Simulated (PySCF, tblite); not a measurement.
**C5H5BrNP: geometry, infrared bands and NMR shifts**

Aim: predict the infrared bands and NMR shifts of C5H5BrNP (`Cc1nccpc1Br`).

Programs: tblite 0.8.0 and PySCF 2.14.0, with density-fitted response routines of our own. Each step states its level of theory. These are calculated values for one molecule in the gas phase, unless marked as measured. Atoms are numbered from 0 throughout.

**1. The starting structure**

13 atoms, charge 0, multiplicity 1; geometry from: force field or distance geometry start.

Bonds of the start (Å): C0–C1 1.50, C1–N2 1.38, N2–C3 1.35, C3–C4 1.38, C4–P5 1.84, P5–C6 1.85, C6–Br7 1.90, C6–C1 1.40, C0–H8 1.09, C0–H9 1.10, C0–H10 1.09, C3–H11 1.10, C4–H12 1.08.

**2. Relaxing the molecule with GFN2-xTB**

What the job is given:

```
{"job": {"kind": "relax", "xc": "GFN2-xTB", "basis": "xTB"}, "charge": 0, "multiplicity": 1}
C     -1.929800    -0.736100     0.086500
C     -0.556800    -0.133000     0.021200
N      0.438200    -1.081500    -0.146300
C      1.739500    -0.715800    -0.233200
C      2.310900     0.535000    -0.135700
P      1.289200     2.043600     0.096700
C     -0.379000     1.252900     0.155900
Br    -1.828000     2.455800     0.411800
H     -2.554600    -0.343700    -0.722300
H     -2.412500    -0.525200     1.057800
H     -1.900400    -1.823800    -0.030200
H      2.396700    -1.583100    -0.367600
H      3.382200     0.655600    -0.212400
```

Launch:

```bash
OMP_NUM_THREADS=1 python probes_run.py task.json out
```

The driver reads the jobs from task.json and runs them one after another.

**Question.** This job is followed by: GFN2-xTB harmonic vibrations, gas phase; GIAO PBE0/pcSseg-1 NMR shielding, non-relativistic, gas phase. Predict these results of the whole session: strongest single infrared mode (GFN2-xTB); zero-point energy (GFN2-xTB); 13C shifts against TMS (PBE0/pcSseg-1); 1H shifts against TMS (PBE0/pcSseg-1, means over atoms taken as alike); 15N shifts against NH3 (PBE0/pcSseg-1); 31P shifts against H3PO4 (PBE0/pcSseg-1); 79Br shifts against HBr (PBE0/pcSseg-1); surface potential, least and greatest.

As calculated:

```
                                                              quantity                                 value
                             strongest single infrared mode (GFN2-xTB)                  1516 cm⁻¹, 85 km/mol
                                          zero-point energy (GFN2-xTB)                         54.7 kcal/mol
                                13C shifts against TMS (PBE0/pcSseg-1)  178.5, 166.6, 156.4, 154.4, 31.9 ppm
1H shifts against TMS (PBE0/pcSseg-1, means over atoms taken as alike)                  9.09, 8.59, 3.03 ppm
                                15N shifts against NH3 (PBE0/pcSseg-1)                             364.4 ppm
                              31P shifts against H3PO4 (PBE0/pcSseg-1)                             275.0 ppm
                               79Br shifts against HBr (PBE0/pcSseg-1)                               696 ppm
                                 surface potential, least and greatest                    -1.29 V and 1.14 V
```

In words: Relaxing lowered the energy by 0.458 eV in 23 steps; the close pair that moved most is P5–C6, from 1.847 to 1.741 Å. No mode is imaginary among the 33: a minimum at this level. The strongest single mode, at 1516 cm⁻¹, is spread over several atoms, C3, C1, C4 among them. GFN2-xTB is a fitted tight-binding method: band positions and strengths are rough. Its intensities can rank the bands wrongly. C6 stands next to heavy halogen, whose spin-orbit shielding this run leaves out, so the computed shift lies too far downfield, most of all for carbon beside Br or I. At PBE0/pcSseg-1: Shielding is most anisotropic at Br7 (span 1261 ppm, paramagnetic term -1196 ppm). NICS(1)zz of -24 ppm above the planar ring from C1 marks a diatropic (aromatic) ring current. At PBE0/pcSseg-1, counted by nearest atom on the grid, the HOMO lies on Br7 41 %; C6 20 %, the LUMO on P5 45 %; N2 17 %. Spin-orbit coupling is left out, which matters for shieldings and couplings at and beside the heavy atoms.

Cost: one of the runs behind this, the PBE0/pcSseg-1 NMR shielding run (13 atoms in its input), took 2.3 min (wall time) on one thread (processor not recorded).
